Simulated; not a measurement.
# LuP: how the settings move a single-point run

How sensitive is a single-point run of LuP to its settings? A reference run comes first, then six runs with altered input. The cell is built on a prototype (CsCl type) and needn't be the phase found in nature.

Program: an electronic-structure code. Level of theory: reference: DFT, PBE, plane waves, PAW. These are calculated values, not measurements.

10 further runs of the same task are left out: 1 for a known fault of the program, 9 that didn't finish.

### Step 1. The starting structure

The structure is cubic, space group Pm-3m (No. 221). The conventional cell has a = 3.393 Å, b = 3.393 Å, c = 3.393 Å, α = 90.00°, β = 90.00°, γ = 90.00°. Lu (site symmetry m-3m) is surrounded by 8 P at 2.94 Å. P (site symmetry m-3m) has 8 Lu at 2.94 Å as nearest neighbours.

Structure file:

```cif
data_structure
_symmetry_space_group_name_H-M 'P 1'
_symmetry_Int_Tables_number 1
_cell_length_a 3.3928
_cell_length_b 3.3928
_cell_length_c 3.3928
_cell_angle_alpha 90.000
_cell_angle_beta 90.000
_cell_angle_gamma 90.000
_cell_volume 39.05
loop_
_atom_site_label
_atom_site_type_symbol
_atom_site_fract_x
_atom_site_fract_y
_atom_site_fract_z
_atom_site_occupancy
Lu1 Lu 0.00000 0.00000 0.00000 1
P1 P 0.50000 0.50000 0.50000 1
```

### Step 2. The reference run

Contents of input.yaml:

```yaml
crystal:
  lattice:
    - [3.392795429, 0.0, 0.0]
    - [0.0, 3.392795429, 0.0]
    - [0.0, 0.0, 3.392795429]
  atoms:
    - { symbol: Lu, position: [0.0, 0.0, 0.0] }
    - { symbol: P, position: [0.5, 0.5, 0.5] }
kpoints:
  mp_grid: { grid: [6, 6, 6] }
hamiltonian:
  xc: pbe
scf:
  occupations: { method: fermi_dirac, width: 0.02 }
  n_extra_bands: 4
output:
  forces: true
  stress: true
  eigenvalues: true
```

Launch:

```sh
$ dft run input.yaml --threads 4 --pin off --max-ram 3686MiB --backend cpu --events-out ev --progress --plain --runs-dir out
```

Output, shortened:

```text
Warning: RAYON_NUM_THREADS=4 ignored (pool sized by the plan → 4); use --threads N
scf.n_extra_bands = 4 over 15 filled bands (N_el = 30.0): the run solves 19 bands
[...]
Pseudopotentials: kind: paw
Pseudopotential: Lu, paw, valence charge 25, recommended cutoff 420 eV (normal), Lu.paw
Pseudopotential: P, paw, valence charge 5, recommended cutoff 420 eV (normal), P.paw
Functional definition: PBE
[...]
Crystal: 2 atoms, lattice volume = 39.055 Å³
Basis set: ecut = 420 eV, 751 PW (Γ), exchange–correlation on 48×48×48 points (8 copies of the dense FFT grid, shifted against one another)
Bands: 19, of which v1, the nominal top of the filled ones, is band 15 counted from 1 (14 counted from 0)
Symmetry: 48 space group operations
Space group: Pm-3m (ITA 221), of the structure as read, at distance tolerance 3.4e-5 Å
k-points: 20 of 216
[...]
SCF iter   1: F=—  HF=-15490.051204 eV  |F-HF|=—  |Δ(HF+E_count)|=         —  Δρ=3.93e-3  dr2=9.74e-3  ethr=1.77e-3  ⟨swp⟩=5.9  Hψ=2238  notcnv=0
[...]
SCF iter   6: F=-15490.047384 eV  HF=-15490.047384 eV  |F-HF|=4.46e-8  |Δ(HF+E_count)|=   3.76e-6  Δρ=1.83e-5  dr2=5.86e-8  ethr=3.33e-10  ⟨swp⟩=9.5  Hψ=2706  notcnv=0
[...]
SCF converged after 6 iterations
Free energy (F): -15490.047384 eV
[...]
E sigma→0 (E₀):  -15490.046930 eV
Entropy (-TS):   -0.000909 eV (-0.455 meV/atom)
Fermi energy:    14.406563 eV
[...]
--- Forces (eV/Å), atoms counted from 1 ---
  atom   1  Lu     0.00000000     0.00000000    -0.00000000
  atom   2  P      0.00000000    -0.00000000    -0.00000000
[...]
--- Stress (GPa, compression-positive) ---
        0.851005       0.000000       0.000000
       -0.000000       0.851005       0.000000
        0.000000       0.000000       0.851005
  P = ⅓ Tr σ = 0.8510 GPa (8.510 kbar)
--- Band table (eV; the first three rows and the last of 20) ---
  k-point 0: bands = ["-41.9218", "-12.4857", "-12.4857", "-12.4857", "2.4752", "9.2991", "9.2991", "9.2991", "9.3151", "9.3151", "9.3151", "9.3559", "13.5912", "13.5912", "14.6110", "14.6110", "14.6110", "17.9033", "19.0697"]
[...]
```

Wall time 1.6 s (4 threads of an x86-64 CPU, shared host); peak memory 0.33 GiB.

### Step 3. Variant: occupations.method methfessel_paxton, occupations.width 0.2

Changes to input.yaml since step 2:

```diff
@@ -13,3 +13,3 @@
 scf:
-  occupations: { method: fermi_dirac, width: 0.02 }
+  occupations: { method: methfessel_paxton, width: 0.2 }
   n_extra_bands: 4
```

Launch:

```sh
$ dft run input.yaml --threads 4 --pin off --max-ram 3686MiB --backend cpu --events-out ev --progress --plain --runs-dir out
```

Output, shortened:

```text
Warning: RAYON_NUM_THREADS=4 ignored (pool sized by the plan → 4); use --threads N
scf.n_extra_bands = 4 over 15 filled bands (N_el = 30.0): the run solves 19 bands
[...]
[... 4 set-up lines as earlier in the session ...]
[...]
Crystal: 2 atoms, lattice volume = 39.055 Å³
Basis set: ecut = 420 eV, 751 PW (Γ), exchange–correlation on 48×48×48 points (8 copies of the dense FFT grid, shifted against one another)
Bands: 19, of which v1, the nominal top of the filled ones, is band 15 counted from 1 (14 counted from 0)
[... 2 set-up lines as earlier in the session ...]
k-points: 20 of 216
[...]
SCF converged after 7 iterations
Stability not checked: this state was not tested for a lower state beside it, because cold or Methfessel-Paxton smearing, or corrected tetrahedra, fill the levels in a way that the test cannot read (fill_not_monotonic; see scf.lower_state_search)
Free energy (F): -15490.046351 eV
[...]
E sigma→0 (E₀):  -15490.046161 eV
Entropy (-TS):   -0.000757 eV (-0.379 meV/atom)
Fermi energy:    14.402894 eV
[...]
--- Forces (eV/Å), atoms counted from 1 ---
  atom   1  Lu    -0.00000000     0.00000000    -0.00000000
  atom   2  P      0.00000000    -0.00000000     0.00000000
[...]
--- Stress (GPa, compression-positive) ---
        0.793103       0.000000       0.000000
        0.000000       0.793103       0.000000
        0.000000       0.000000       0.793103
  P = ⅓ Tr σ = 0.7931 GPa (7.931 kbar)
--- Band table (eV; the first three rows and the last of 20) ---
  k-point 0: bands = ["-41.9223", "-12.4864", "-12.4864", "-12.4864", "2.4782", "9.2981", "9.2981", "9.2981", "9.3143", "9.3143", "9.3143", "9.3553", "13.5915", "13.5915", "14.6143", "14.6143", "14.6143", "17.9058", "19.0691"]
[...]
```

Run time: 1.8 s. Hardware: 4 threads of an x86-64 CPU, shared host; peak memory 0.33 GiB.

Changing the smearing hardly moves the energy: +0.4 meV/atom. Cost: 7 SCF cycles against 6.

### Step 4. Variant: preconditioner kerker

Changes to input.yaml since step 2:

```diff
@@ -15,2 +15,3 @@
   n_extra_bands: 4
+  mixing: { preconditioner: kerker }
 output:
```

Launch:

```sh
$ dft run input.yaml --threads 4 --pin off --max-ram 3686MiB --backend cpu --events-out ev --progress --plain --runs-dir out
```

Output, shortened:

```text
Warning: RAYON_NUM_THREADS=4 ignored (pool sized by the plan → 4); use --threads N
scf.n_extra_bands = 4 over 15 filled bands (N_el = 30.0): the run solves 19 bands
[...]
[... 4 set-up lines as earlier in the session ...]
[...]
Crystal: 2 atoms, lattice volume = 39.055 Å³
Basis set: ecut = 420 eV, 751 PW (Γ), exchange–correlation on 48×48×48 points (8 copies of the dense FFT grid, shifted against one another)
Bands: 19, of which v1, the nominal top of the filled ones, is band 15 counted from 1 (14 counted from 0)
[... 2 set-up lines as earlier in the session ...]
k-points: 20 of 216
[...]
SCF iter   1: F=—  HF=-15490.051204 eV  |F-HF|=—  |Δ(HF+E_count)|=         —  Δρ=3.93e-3  dr2=9.74e-3  ethr=1.77e-3  ⟨swp⟩=5.9  Hψ=2238  notcnv=0
[...]
SCF iter   7: F=-15490.047384 eV  HF=-15490.047384 eV  |F-HF|=1.22e-8  |Δ(HF+E_count)|=   1.37e-7  Δρ=9.50e-6  dr2=2.09e-8  ethr=3.33e-10  ⟨swp⟩=8.6  Hψ=2523  notcnv=0
[...]
SCF converged after 7 iterations
Free energy (F): -15490.047384 eV
[...]
E sigma→0 (E₀):  -15490.046929 eV
Entropy (-TS):   -0.000909 eV (-0.455 meV/atom)
Fermi energy:    14.406525 eV
[...]
--- Forces (eV/Å), atoms counted from 1 ---
  atom   1  Lu    -0.00000000     0.00000000    -0.00000000
  atom   2  P      0.00000000     0.00000000     0.00000000
[...]
--- Stress (GPa, compression-positive) ---
        0.850761       0.000000       0.000000
        0.000000       0.850761       0.000000
        0.000000       0.000000       0.850761
  P = ⅓ Tr σ = 0.8508 GPa (8.508 kbar)
--- Band table (eV; the first three rows and the last of 20) ---
  k-point 0: bands = ["-41.9216", "-12.4856", "-12.4856", "-12.4856", "2.4751", "9.2990", "9.2990", "9.2990", "9.3151", "9.3151", "9.3151", "9.3558", "13.5913", "13.5913", "14.6109", "14.6109", "14.6109", "17.9033", "19.0697"]
[...]
```

Wall time 1.7 s (4 threads of an x86-64 CPU, shared host); peak memory 0.33 GiB.

The changed mixing doesn't alter the result here (within 0.5 meV/atom). Cost: 7 SCF cycles against 6.

### Step 5. A further run, with the input changed

Changes to input.yaml since step 2:

```diff
@@ -15,2 +15,3 @@
   n_extra_bands: 4
+  max_iter: 68
 output:
@@ -19 +20,4 @@
   eigenvalues: true
+magnetization:
+  spin_polarized: true
+  initial_magnetization: 2.0
```

Launch:

```sh
$ dft run input.yaml --threads 4 --pin off --max-ram 3686MiB --backend cpu --events-out ev --progress --plain --runs-dir out
```

Output, shortened:

```text
Warning: the band count 19 (scf.n_extra_bands) hosts the net moment |M| = 2.0000 μB (N_el = 30) but caps the reachable moment at 2·n_bands − N_el = 8.0000 μB, below the 20 bands that the automatic rule leaves for it — a moment growing past the seed, or the majority channel's smearing [...]
Warning: RAYON_NUM_THREADS=4 ignored (pool sized by the plan → 4); use --threads N
scf.n_extra_bands = 4 over 15 filled bands (N_el = 30.0): the run solves 19 bands
[...]
[... 4 set-up lines as earlier in the session ...]
[...]
Crystal: 2 atoms, lattice volume = 39.055 Å³
Basis set: ecut = 420 eV, 751 PW (Γ), exchange–correlation on 48×48×48 points (8 copies of the dense FFT grid, shifted against one another)
Bands: 19, of which v1, the nominal top of the filled ones, is band 15 counted from 1 (14 counted from 0)
[... 2 set-up lines as earlier in the session ...]
[...]
WARN: the starting moments were not kept: the SCF closed with an absolute magnetisation of 2.8e-6 μB, where they sum to 2 μB in size (2 sites). That is at most 0.1 of that sum. Measured as dr2_m measures the in/out step, that magnetisation stands 8.9e-13 eV from none, at or under the [...]
SCF converged after 12 iterations
Magnetization: 0.0000 μB (15.0000 up, 15.0000 down)
Absolute magnetization: 0.0000 μB (∫|ρ↑−ρ↓|, with the PAW one-centre terms)
Spin contamination: 0.0000 ħ² per cell (⟨S²⟩ above its minimum at these occupations)
Per-site moments (μB) at R_I (Å): [(-2.4206391323144306e-7, 1.2120269004350606), (1.5371301628748019e-6, 1.2120269004350606)]
Free energy (F): -15490.047384 eV
[...]
E sigma→0 (E₀):  -15490.046929 eV
Entropy (-TS):   -0.000909 eV (-0.455 meV/atom)
Fermi energy:    14.406571 eV
[...]
--- Forces (eV/Å), atoms counted from 1 ---
  atom   1  Lu    -0.00000000     0.00000000     0.00000000
  atom   2  P     -0.00000000     0.00000000     0.00000000
[...]
--- Stress (GPa, compression-positive) ---
        0.850883       0.000000       0.000000
        0.000000       0.850883       0.000000
        0.000000       0.000000       0.850883
  P = ⅓ Tr σ = 0.8509 GPa (8.509 kbar)
--- Band table (eV; the first three rows and the last of 40) ---
  k-point 0 ↑: bands = ["-41.9217", "-12.4856", "-12.4856", "-12.4856", "2.4752", "9.2991", "9.2991", "9.2991", "9.3151", "9.3151", "9.3151", "9.3559", "13.5913", "13.5913", "14.6110", "14.6110", "14.6110", "17.9033", "19.0697"]
[...]
```

Run time: 4 s. Hardware: 4 threads of an x86-64 CPU, shared host; peak memory 0.35 GiB.

### Step 6. A look at that input

The program finished normally, with warnings (filled band counts differ across k points, moment headroom below auto, seeded moment not kept). Its log warns: «the band count 19 (scf.n_extra_bands) hosts the net moment |M| = 2.0000 μB (N_el = 30) but caps the reachable moment at 2·n_bands − N_el = 8.0000 μB ...»

The suspect setting: magnetization.spin_polarized is true; magnetization.initial_magnetization is 2.0. The starting moment is not one that the system holds. In a periodic run it is only a start, and the SCF did not keep it. The run ends with a total moment of 0.00 μB.

The way back: delete magnetization.spin_polarized and magnetization.initial_magnetization (the default then holds).

With the changed spin polarisation the energy stays within 0.5 meV/atom: no moment survives, so both runs end on the same non-magnetic state.

(Part 1 of 2 ends here.)
